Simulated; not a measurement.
# RbZnO4: what a guessed cell relaxes into, part 3 of 3

The task: take a trial cell of RbZnO4 to zero force and stress.

DFT PBE, scalar-relativistic, plane waves, PAW.

## 5. Relaxation repeated from the relaxed cell

input.yaml

```yaml
crystal:
  lattice:
    - [3.9512774491, 0.0, 0.0]
    - [0.0, 3.9512774491, 0.0]
    - [0.0, 0.0, 6.2191602511]
  atoms:
    - { symbol: Rb, position: [0.5, 0.5, 0.5] }
    - { symbol: Zn, position: [0.0, 0.0, 0.0] }
    - { symbol: O, position: [0.0, 0.0, 0.6050614575], spin: 0.44 }
    - { symbol: O, position: [0.5, 0.0, 0.0], spin: 0.72 }
    - { symbol: O, position: [0.0, 0.5, 0.0], spin: 0.72 }
    - { symbol: O, position: [0.0, 0.0, 0.3949385425], spin: 0.44 }
basis:
  ecutwfc: 420
kpoints:
  mp_grid: { grid: [10, 10, 6] }
hamiltonian:
  xc: pbe
scf:
  occupations: { method: gaussian, width: 0.1 }
output:
  forces: true
  stress: true
  eigenvalues: true
  populations: true
magnetization:
  spin_polarized: true
relax:
  adjacent_minimum: "off"
  f_tol: 0.01
  max_steps: 80
  cell: { stress_tol: 0.05 }
```

Run with:

```sh
$ dft run input.yaml --threads 1 --pin off --max-ram 2560MiB --backend cpu --events-out ev --progress --plain --runs-dir out
```

Standard output:

```text
Warning: RAYON_NUM_THREADS=1 ignored (pool sized by the plan → 1); use --threads N
Engine: dft, aarch64-unknown-linux-gnu
Pseudopotentials: kind: paw
Pseudopotential: Rb, paw, valence charge 9, recommended cutoff 420 eV (normal), Rb.paw
Pseudopotential: Zn, paw, valence charge 12, recommended cutoff 420 eV (normal), Zn.paw
Pseudopotential: O, paw, valence charge 6, recommended cutoff 420 eV (normal), O.paw
Functional definition: PBE
  parameter kappa = 0.804
  parameter beta = 0.06672455060314922
  exchange = pbe_x(kappa = kappa, mu = beta*pi^2/3)
  correlation = pbe_c(beta = beta)
Crystal: 6 atoms, lattice volume = 97.097 Å³
Basis set: ecut = 420 eV, 1909 PW (Γ), exchange–correlation on 54×54×90 points (8 copies of the dense FFT grid, shifted against one another)
Bands: 30, of which v1, the nominal top of the filled ones, is band 23 counted from 1 (22 counted from 0)
Symmetry: 16 space group operations
Space group: P4/mmm (ITA 123), of the structure as read, at distance tolerance 4.6e-5 Å
Magnetic group: BNS 123.339 (UNI 999), of the structure as read, at distance tolerance 4.6e-5 Å
k-points: 84 of 600
Non-local potential: Rb, projectors of the file, l = 0: 3, l = 1: 2, l = 2: 2
Non-local potential: Zn, projectors of the file, l = 0: 2, l = 1: 2, l = 2: 3, l = 3: 1
Non-local potential: O, projectors of the file, l = 0: 2, l = 1: 2, l = 2: 1
PAW form: soft (Blöchl's): semilocal exchange-correlation on the pseudo side does not see the compensation charge
PAW one-centre angular grid: Rb, 110 points (default); XC on 64 Gauss nodes
PAW one-centre angular grid: Zn, 590 points (default); XC on 64 Gauss nodes
PAW one-centre angular grid: O, 110 points (default); XC on 64 Gauss nodes
Initial density: superposition of atomic densities (chi_scale 0.1, normalization cell, long waves kept (reshape's long-wave potential 0.04 eV rms))
Starting moments: Σ|m| = 2.32 μB on 4 of 6 sites
Initial wavefunctions: pseudopotential atomic-orbital guess
Functional: x = pbe(κ = 0.804, μ = 0.2195149727645171), c = pbe(β = 0.06672455060314922)
SCF iter   1: F=—  HF=-8853.001515 eV  |F-HF|=—  |Δ(HF+E_count)|=         —  Δρ=8.60e-2 (↑6.85e-2 ↓8.60e-2)  dr2=3.55e1  dr2_m=6.25e-1  M=1.105 μB ∫|m|=1.306 μB  β_m=0.30  ethr=3.10e-3  ⟨swp⟩=6.9  Hψ=25270  notcnv=0
preconditioner: auto → Kerker (q_TF=auto, 2.400 Å⁻¹)  [metal: Δε(μ)=0.002 eV  Ē_g=13.695 eV  σ=0.100 eV  W_gap=0.01  n_scr=20 (ndim 8)  ℏωp=24.7 eV  f_vac=0.018  D(μ)=5.98/eV (n_scr^D=58)]
spin=Collinear: Kerker preconditioning applied to the charge; magnetization (m = ρ↑ − ρ↓) channel mixes plain (no charge-response kernel on spin).
SCF iter   2: F=—  HF=-8850.969484 eV  |F-HF|=—  |Δ(HF+E_count)|=    2.03e0  Δρ=7.95e-2 (↑5.62e-2 ↓7.95e-2)  dr2=1.88e1  dr2_m=3.20e-1  M=1.599 μB ∫|m|=1.700 μB  β_m=0.30  ethr=3.10e-3  ⟨swp⟩=3.0  Hψ=11532  notcnv=0  defer=333
SCF iter   3: F=—  HF=-8849.574593 eV  |F-HF|=—  |Δ(HF+E_count)|=    1.39e0  Δρ=4.13e-2 (↑3.19e-2 ↓4.13e-2)  dr2=3.25e0  dr2_m=7.08e-1  M=2.792 μB ∫|m|=2.842 μB  β_m=1.00  ethr=3.10e-3  ⟨swp⟩=2.3  Hψ=8955  notcnv=0  defer=291
SCF iter   4: F=—  HF=-8848.977892 eV  |F-HF|=—  |Δ(HF+E_count)|=   5.97e-1  Δρ=1.28e-2 (↑1.28e-2 ↓1.07e-2)  dr2=6.83e-1  dr2_m=1.50e-2  M=2.634 μB ∫|m|=2.742 μB  β_m=0.30  ethr=3.10e-3  ⟨swp⟩=3.0  Hψ=11144  notcnv=0  defer=251
SCF iter   5: F=—  HF=-8849.071030 eV  |F-HF|=—  |Δ(HF+E_count)|=   9.31e-2  Δρ=4.02e-2 (↑7.27e-3 ↓4.02e-2)  dr2=2.72e0  dr2_m=3.68e-1  M=2.514 μB ∫|m|=2.624 μB  β_m=0.30  ethr=1.52e-3  ⟨swp⟩=2.9  Hψ=9992  notcnv=0  defer=253
SCF iter   6: F=—  HF=-8848.976038 eV  |F-HF|=—  |Δ(HF+E_count)|=   9.50e-2  Δρ=6.68e-3 (↑5.37e-3 ↓6.68e-3)  dr2=8.79e-2  dr2_m=1.96e-2  M=2.645 μB ∫|m|=2.753 μB  β_m=0.30  ethr=1.52e-3  ⟨swp⟩=2.3  Hψ=7735  notcnv=0  defer=255
SCF iter   7: F=—  HF=-8848.987879 eV  |F-HF|=—  |Δ(HF+E_count)|=   1.18e-2  Δρ=5.72e-3 (↑3.86e-3 ↓5.72e-3)  dr2=3.27e-2  dr2_m=1.26e-2  M=2.713 μB ∫|m|=2.821 μB  β_m=1.00  ethr=1.95e-4  ⟨swp⟩=2.1  Hψ=7061  notcnv=0  defer=257
SCF iter   8: F=—  HF=-8849.026340 eV  |F-HF|=—  |Δ(HF+E_count)|=   3.85e-2  Δρ=1.78e-2 (↑5.04e-3 ↓1.78e-2)  dr2=8.43e-1  dr2_m=5.05e-2  M=2.583 μB ∫|m|=2.702 μB  β_m=0.30  ethr=7.28e-5  ⟨swp⟩=2.3  Hψ=9433  notcnv=0  defer=258
SCF iter   9: F=—  HF=-8849.003724 eV  |F-HF|=—  |Δ(HF+E_count)|=   2.26e-2  Δρ=6.98e-3 (↑3.39e-3 ↓6.98e-3)  dr2=2.06e-1  dr2_m=3.84e-3  M=2.675 μB ∫|m|=2.791 μB  β_m=0.30  ethr=7.28e-5  ⟨swp⟩=2.1  Hψ=8549  notcnv=0  defer=269
SCF iter  10: F=—  HF=-8849.005499 eV  |F-HF|=—  |Δ(HF+E_count)|=   1.78e-3  Δρ=5.22e-3 (↑3.68e-3 ↓5.22e-3)  dr2=1.56e-1  dr2_m=1.50e-3  M=2.685 μB ∫|m|=2.802 μB  β_m=0.30  ethr=7.28e-5  ⟨swp⟩=1.0  Hψ=4756  notcnv=0  defer=269
Mixer restart at iter 10: flushing history
spin-set hold released at iteration 10 (site moments contracting): the magnetisation degrees of freedom join the quasi-Newton model from the next iteration; the mixer history was flushed
SCF iter  11: F=—  HF=-8849.008726 eV  |F-HF|=—  |Δ(HF+E_count)|=   3.23e-3  Δρ=9.86e-3 (↑4.14e-3 ↓9.86e-3)  dr2=1.24e-1  dr2_m=2.80e-2  M=2.809 μB ∫|m|=2.928 μB  β_m=0.19  ethr=7.28e-5  ⟨swp⟩=2.2  Hψ=7413  notcnv=0  defer=269
SCF iter  12: F=—  HF=-8849.003928 eV  |F-HF|=—  |Δ(HF+E_count)|=   4.80e-3  Δρ=4.80e-3 (↑3.12e-3 ↓4.80e-3)  dr2=1.63e-2  dr2_m=1.03e-2  M=2.785 μB ∫|m|=2.903 μB  β_m=0.07  ethr=7.28e-5  ⟨swp⟩=1.1  Hψ=6396  notcnv=0  defer=260
SCF iter  13: F=—  HF=-8849.004528 eV  |F-HF|=—  |Δ(HF+E_count)|=   6.00e-4  Δρ=2.39e-3 (↑2.39e-3 ↓2.11e-3)  dr2=3.57e-3  dr2_m=3.81e-3  M=2.763 μB ∫|m|=2.883 μB  β_m=0.27  ethr=3.63e-5  ⟨swp⟩=1.0  Hψ=4785  notcnv=0  defer=260
SCF iter  14: F=—  HF=-8849.009051 eV  |F-HF|=—  |Δ(HF+E_count)|=   4.52e-3  Δρ=8.09e-4 (↑8.09e-4 ↓4.76e-4)  dr2=3.07e-3  dr2_m=6.91e-5  M=2.768 μB ∫|m|=2.896 μB  β_m=0.42  ethr=7.93e-6  ⟨swp⟩=2.0  Hψ=8086  notcnv=0  defer=260
SCF iter  15: F=—  HF=-8849.009197 eV  |F-HF|=—  |Δ(HF+E_count)|=   1.46e-4  Δρ=5.78e-4 (↑5.78e-4 ↓4.94e-4)  dr2=8.73e-4  dr2_m=9.13e-5  M=2.774 μB ∫|m|=2.904 μB  β_m=0.71  ethr=6.82e-6  ⟨swp⟩=1.0  Hψ=4776  notcnv=0  defer=260
SCF iter  16: F=—  HF=-8849.009308 eV  |F-HF|=—  |Δ(HF+E_count)|=   1.11e-4  Δρ=2.01e-4 (↑1.80e-4 ↓2.01e-4)  dr2=1.05e-4  dr2_m=7.86e-6  M=2.773 μB ∫|m|=2.902 μB  β_m=0.69  ethr=1.94e-6  ⟨swp⟩=1.4  Hψ=4844  notcnv=0  defer=260
SCF iter  17: F=—  HF=-8849.009310 eV  |F-HF|=—  |Δ(HF+E_count)|=   1.55e-6  Δρ=1.61e-4 (↑1.61e-4 ↓1.61e-4)  dr2=4.70e-5  dr2_m=6.52e-6  M=2.775 μB ∫|m|=2.903 μB  β_m=0.66  ethr=2.33e-7  ⟨swp⟩=2.0  Hψ=7388  notcnv=0  defer=260
SCF iter  18: F=—  HF=-8849.009016 eV  |F-HF|=—  |Δ(HF+E_count)|=   2.94e-4  Δρ=1.05e-4 (↑2.98e-5 ↓1.05e-4)  dr2=2.72e-5  dr2_m=2.21e-6  M=2.773 μB ∫|m|=2.902 μB  β_m=0.77  ethr=1.04e-7  ⟨swp⟩=2.0  Hψ=6475  notcnv=0  defer=260
SCF iter  19: F=—  HF=-8849.009017 eV  |F-HF|=—  |Δ(HF+E_count)|=   1.36e-6  Δρ=9.88e-5 (↑1.93e-5 ↓9.88e-5)  dr2=2.24e-5  dr2_m=1.82e-6  M=2.773 μB ∫|m|=2.902 μB  β_m=0.73  ethr=6.05e-8  ⟨swp⟩=1.3  Hψ=4821  notcnv=0  defer=260
SCF iter  20: F=—  HF=-8849.009017 eV  |F-HF|=—  |Δ(HF+E_count)|=   6.76e-7  Δρ=4.39e-5 (↑8.70e-6 ↓4.39e-5)  dr2=4.94e-6  dr2_m=3.40e-7  M=2.774 μB ∫|m|=2.903 μB  β_m=0.86  ethr=4.97e-8  ⟨swp⟩=1.1  Hψ=4798  notcnv=0  defer=260
SCF iter  21: F=—  HF=-8849.009016 eV  |F-HF|=—  |Δ(HF+E_count)|=   2.43e-7  Δρ=8.54e-6 (↑1.59e-6 ↓8.54e-6)  dr2=2.12e-7  dr2_m=1.30e-8  M=2.774 μB ∫|m|=2.903 μB  β_m=0.78  ethr=1.10e-8  ⟨swp⟩=1.0  Hψ=4779  notcnv=0  defer=260
iter 22 did not close the SCF: its close was put off until two iterations running show no level that it waits for move by more than its bar (scf_convergence_deferred on its scf_iter line)
SCF iter  22: F=-8849.009016 eV  HF=-8849.009016 eV  |F-HF|=9.88e-10  |Δ(HF+E_count)|=   5.05e-9  Δρ=1.18e-6 (↑5.13e-7 ↓1.18e-6)  dr2=3.69e-9  dr2_m=2.49e-10  M=2.774 μB ∫|m|=2.903 μB  β_m=0.89  ethr=2.22e-10  ⟨swp⟩=11.3  Hψ=19643  notcnv=0
iter 23 did not close the SCF: its close was put off until two iterations running show no level that it waits for move by more than its bar (scf_convergence_deferred on its scf_iter line)
SCF iter  23: F=-8849.009016 eV  HF=-8849.009016 eV  |F-HF|=3.17e-10  |Δ(HF+E_count)|=   1.56e-9  Δρ=4.95e-7 (↑2.41e-7 ↓4.95e-7)  dr2=6.14e-10  dr2_m=5.10e-11  M=2.774 μB ∫|m|=2.903 μB  β_m=0.95  ethr=8.20e-12  ⟨swp⟩=1.2  Hψ=13612  notcnv=0
SCF iter  24: F=-8849.009016 eV  HF=-8849.009016 eV  |F-HF|=5.46e-12  |Δ(HF+E_count)|=  1.18e-10  Δρ=8.40e-8 (↑7.37e-8 ↓8.40e-8)  dr2=2.09e-11  dr2_m=1.68e-12  M=2.774 μB ∫|m|=2.903 μB  ethr=1.36e-12  ⟨swp⟩=1.0  Hψ=10746  notcnv=0
SCF 1 converged in 24 iterations: F = -8849.009016 eV  dr2 = 2.09e-11
relax step   1: F+E_penalty+E_count = -8849.00901636 eV  Δ(F+E_penalty+E_count) = +0.000e0 eV  max|allowed force component| = 7.617e-4 eV/Å  Δτ_max = 0.0000 Å  P = -0.009 GPa  Ω = 97.097 Å³  (24 SCF iters, dr2 threshold 1.00e-7 eV, accepted)
Initial density: handed on by an earlier stage of this run
Starting moments: Σ|m| = 2.32 μB on 4 of 6 sites; this step starts from the density that it was given
Initial wavefunctions: pseudopotential atomic-orbital guess (no wavefunctions were taken with the density)
iter 1 solved again at ethr=1.12e-7 eV; its pass at ethr=3.10e-3 eV (dr2=5.04e-5 eV) is discarded
SCF iter   1: F=—  HF=-8849.009015 eV  |F-HF|=—  |Δ(HF+E_count)|=         —  Δρ=5.69e-7 (↑2.16e-7 ↓5.69e-7)  dr2=5.80e-10  dr2_m=4.69e-11  M=2.774 μB ∫|m|=2.903 μB  β_m=0.30  ethr=1.12e-7  ⟨swp⟩=3.1  Hψ=38302  notcnv=0
eigensolver tolerance schedule: the retry pair's looser diagonalisation over-reported the residual by 86984.68 of it (diagonalisation noise at an unbounded share of the residual, at the tolerance the schedule requests for it); recorded, not acted on — ethr = c·dr2/N_el stays at c = 1.0e-1
preconditioner: auto → Kerker (q_TF=auto, 2.400 Å⁻¹)  [metal: Δε(μ)=0.013 eV  Ē_g=14.202 eV  σ=0.100 eV  W_gap=0.07  n_scr=20 (ndim 8)  ℏωp=25.3 eV  f_vac=0.080  D(μ)=5.11/eV (n_scr^D=46)]
spin=Collinear: Kerker preconditioning applied to the charge; magnetization (m = ρ↑ − ρ↓) channel mixes plain (no charge-response kernel on spin).
SCF iter   2: F=—  HF=-8849.009016 eV  |F-HF|=—  |Δ(HF+E_count)|=   1.22e-6  Δρ=7.60e-7 (↑2.42e-7 ↓7.60e-7)  dr2=1.28e-9  dr2_m=9.83e-11  M=2.774 μB ∫|m|=2.903 μB  β_m=0.30  ethr=1.29e-12  ⟨swp⟩=4.0  Hψ=15251  notcnv=0
SCF iter   3: F=—  HF=-8849.009016 eV  |F-HF|=—  |Δ(HF+E_count)|=  5.82e-11  Δρ=2.12e-7 (↑8.41e-8 ↓2.12e-7)  dr2=9.91e-11  dr2_m=7.41e-12  M=2.774 μB ∫|m|=2.903 μB  β_m=0.34  ethr=1.29e-12  ⟨swp⟩=1.0  Hψ=5040  notcnv=0
SCF iter   4: F=-8849.009016 eV  HF=-8849.009016 eV  |F-HF|=9.09e-12  |Δ(HF+E_count)|=  1.82e-12  Δρ=1.06e-7 (↑5.92e-8 ↓1.06e-7)  dr2=3.01e-11  dr2_m=1.78e-12  M=2.774 μB ∫|m|=2.903 μB  ethr=1.00e-12  ⟨swp⟩=4.9  Hψ=16036  notcnv=0
SCF 2 converged in 4 iterations: F = -8849.009016 eV  dr2 = 3.01e-11
relax step   2: F+E_penalty+E_count = -8849.00901636 eV  Δ(F+E_penalty+E_count) = +7.276e-12 eV  max|allowed force component| = 7.542e-4 eV/Å  Δτ_max = 0.0000 Å  P = -0.009 GPa  Ω = 97.097 Å³  stress off target by 1.18e-2 GPa  SCF on the basis re-selected at this cell (its energy is not comparable with the rows above)  (4 SCF iters)
basis re-selected at this cell: Δ(F+E_penalty+E_count) = +7.276e-12 eV, ΔP = -0.000 GPa vs the last step (what re-selecting the basis moved, of the pressure what is left beyond the Pulay correction that the steps carried, after the strain that the cell walked since its last selection, with what the two solves' SCF thresholds leave and, on support functions, any second-order correction that the steps lacked; it is no measure of the basis error at this ecutwfc). This SCF's stress stands 1.18e-2 GPa from its target on what of the cell is left free (relax.cell.stress_tol is 5.00e-2 GPa) and its largest allowed force component is 7.54e-4 eV/Å (relax.f_tol is 1.00e-2 eV/Å): within both
SCF converged after 4 iterations
Magnetization: 2.7743 μB (23.8872 up, 21.1128 down)
Absolute magnetization: 2.9051 μB (∫|ρ↑−ρ↓|, with the PAW one-centre terms)
Spin contamination: 0.0128 ħ² per cell (⟨S²⟩ above its minimum at these occupations)
Per-site moments (μB) at R_I (Å): [(-0.002941234374791183, 1.1836105473219343), (0.04352864779343201, 0.814950973876875), (0.3961202621592463, 0.5390500833354716), (0.6573585492840486, 0.814950973876875), (0.6573585492840487, 0.814950973876875), (0.39612026215924634, 0.5390500833354716)]
Free energy (F): -8849.009016 eV
Harris-Foulkes:  -8849.009016 eV  (|F-HF|=9.09e-12)
Internal energy: -8848.983470 eV  (E = F + TS)
E sigma→0 (E₀):  -8848.996243 eV
Entropy (-TS):   -0.025547 eV (-4.258 meV/atom)
Fermi energy:    3.984918 eV
--- Per-component energies (eV) ---
  E_band       = -190.288701
  E_kinetic    = 1010.198468
  E_local      = -4265.328707  (includes V_loc(G=0)·N_el)
  E_nonlocal   = 983.927125
  E_hartree    = 1606.983861
  E_xc         = -557.187196
  E_vxc        = -557.656104  (∫ρ·V_xc dr)
  E_paw        = -5076.603196  (= ΣΔE_a)
  E_vpaw       = -575.406176  (= ΣTr[D̂ρ^β])
  E_aug_tail   = 0.008951  (compensation charges beyond the density's cutoff)
  E_ewald      = -2550.982775
  E_smearing   = -0.025547  (= −TS)
  E_closure    = 0.000000  (closes the sum)
  Σ components = -8849.009016   (vs F -8849.009016, Δ=0.00e0)
--- Forces (eV/Å), atoms counted from 1 ---
  atom   1  Rb    -0.00000000    -0.00000000     0.00000000
  atom   2  Zn     0.00000000     0.00000000     0.00000000
  atom   3  O      0.00000000     0.00000000    -0.00075419
  atom   4  O      0.00000000     0.00000000     0.00000000
  atom   5  O     -0.00000000    -0.00000000     0.00000000
  atom   6  O      0.00000000     0.00000000     0.00075419
  max |Σ_I F_I| component: 4.81e-29 eV/Å
--- Stress (GPa, compression-positive) ---
       -0.007672       0.000000       0.000000
        0.000000      -0.007672       0.000000
        0.000000       0.000000      -0.011757
  P = ⅓ Tr σ = -0.0090 GPa (-0.090 kbar)
--- Band table (eV; the first three rows and the last of 168) ---
  k-point 0 ↑: bands = ["-21.8674", "-20.7557", "-13.6080", "-12.6287", "-11.3664", "-5.9106", "-5.9106", "-5.5759", "-3.8746", "-2.2911", "-2.2911", "-1.2561", "-1.2561", "-1.1447", "-0.8506", "-0.6243", "0.2099", "0.2099", "1.6273", "2.6306", "2.6306", "2.6544", "2.6544", "2.9034", "7.9092", "9.5024", "9.7428", "9.7445", "11.8170", "13.6235"]
  k-point 1 ↑: bands = ["-21.8673", "-20.7555", "-13.6148", "-12.6287", "-11.3596", "-5.9103", "-5.9103", "-5.5713", "-3.8422", "-2.2949", "-2.2949", "-1.2439", "-1.2439", "-1.1447", "-0.9250", "-0.6243", "0.1933", "0.1933", "1.6612", "2.6305", "2.6305", "2.6638", "2.6638", "2.8994", "7.6384", "9.5392", "9.5493", "10.4707", "11.9720", "13.6267"]
  k-point 2 ↑: bands = ["-21.8670", "-20.7552", "-13.6283", "-12.6287", "-11.3463", "-5.9098", "-5.9098", "-5.5616", "-3.7750", "-2.3025", "-2.3025", "-1.2192", "-1.2192", "-1.1447", "-1.0717", "-0.6243", "0.1589", "0.1589", "1.7233", "2.6289", "2.6289", "2.6839", "2.6839", "2.8896", "7.2398", "9.6145", "9.6506", "11.3785", "12.4471", "13.0911"]
  k-point 83 ↓: bands = ["-21.5618", "-20.2243", "-11.7298", "-11.7298", "-10.2243", "-6.3991", "-6.3991", "-5.5526", "-3.0915", "-2.3842", "-2.3336", "-1.5354", "-1.5128", "-1.5128", "-0.9382", "-0.9382", "-0.1538", "2.8481", "3.5516", "3.5516", "3.6222", "3.6222", "5.2411", "5.3070", "10.7168", "11.9025", "11.9229", "12.0195", "12.0195", "12.8984"]
--- Relaxed structure (1 steps of the walk, 1 accepted, 1 SCFs on fresh bases) ---
  F+E_penalty+E_count = -8849.00901636 eV   max|allowed force component| = 7.542e-4 eV/Å   (the final SCF, on the basis selected at the relaxed cell)
  cell:  # Å, volume = 97.0972 Å³
    - [3.9512774491, 0.0, 0.0]
    - [0.0, 3.9512774491, 0.0]
    - [0.0, 0.0, 6.2191602511]
  atoms:
    - { symbol: Rb, position: [0.5, 0.5, 0.5] }
    - { symbol: Zn, position: [0.0, 0.0, 0.0] }
    - { symbol: O, position: [0.0, 0.0, 0.6050614575000001] }
    - { symbol: O, position: [0.5, 0.0, 0.0] }
    - { symbol: O, position: [0.0, 0.5, 0.0] }
    - { symbol: O, position: [0.0, 0.0, 0.39493854250000004] }
--- Löwdin populations: 6 sites ---
  site symbol       q [e]    m [muB]
     0     Rb      8.1966    -0.0130
     1     Zn     10.4271     0.0136
     2      O      6.2524     0.6503
     3      O      6.8083     0.7534
     4      O      6.8083     0.7534
     5      O      6.2524     0.6503
  spilling = 0.005664 (of n_electrons = 45.000000)
```

Wall time 3.2 min (1 thread of Arm Neoverse N1, shared host); peak memory 0.61 GiB.

Relaxation path:

```csv
step,energy from step 1 (eV/cell),largest force component (eV/Å),pressure (GPa),volume (Å³)
1,0.0000,0.0008,-0.01,97.10
2,0.0000,0.0008,-0.01,97.10
```

Step 1 is the start. Step 2 repeats the geometry before it on a plane-wave basis chosen anew for that cell, so its energy need not be comparable with the rows above.

|  | before | after | change |
| --- | --- | --- | --- |
| a (Å) | 3.951 | 3.951 | 0.0 % |
| b (Å) | 3.951 | 3.951 | 0.0 % |
| c (Å) | 6.219 | 6.219 | 0.0 % |
| volume (Å³/atom) | 16.18 | 16.18 | 0.0 % |
| shortest distance (Å) | 1.307 | 1.307 | 0.0 % |
| space group (0.01 Å) | P4/mmm | P4/mmm | same |

Forces and stress were held to the start's 16 operations: a distortion of lower symmetry was not tested.

Site by site:

```
atom  moment in the atom's sphere (μB)  Löwdin electrons
 Rb1                              0.00              8.20
 Zn2                              0.04             10.43
  O3                              0.40              6.25
  O4                              0.66              6.81
  O5                              0.66              6.81
  O6                              0.40              6.25
```

The Löwdin counts miss 0.25 of the 45 electrons, which the atomic orbitals do not span, so they are no charges.

## 6. What came out

What follows sums up all 3 parts. Changes of volume or cell count from the first structure of part 1.

| quantity | value |
| --- | --- |
| symmetry at the end (tolerance 0.05 Å) | space group P4/mmm (No. 123) |
| conventional cell | a = 3.951 Å, b = 3.951 Å, c = 6.219 Å, α = 90.00°, β = 90.00°, γ = 90.00° |
| volume | 16.18 Å³/atom |
| energy over the elements (uncorrected; H, N, O, F and Cl as molecules) | -0.46 eV/atom |
| gap on the mesh | none (metal) |
| total moment | 2.77 μB/cell |

What this shows: The space group P4/mmm (No. 123) is kept, and the volume per atom shrinks by 16.8 % from the first guess. A negative formation energy is needed for stability but isn't enough; other structures and compounds were not set against it here. No finished test with a distortion of lower symmetry is shown, so the end may be a saddle point. An odd count of electrons in a cell without spin polarisation forces a partly filled band, so those cells are metals by count; spin or a larger cell could change that. Other magnetic orders were not searched.
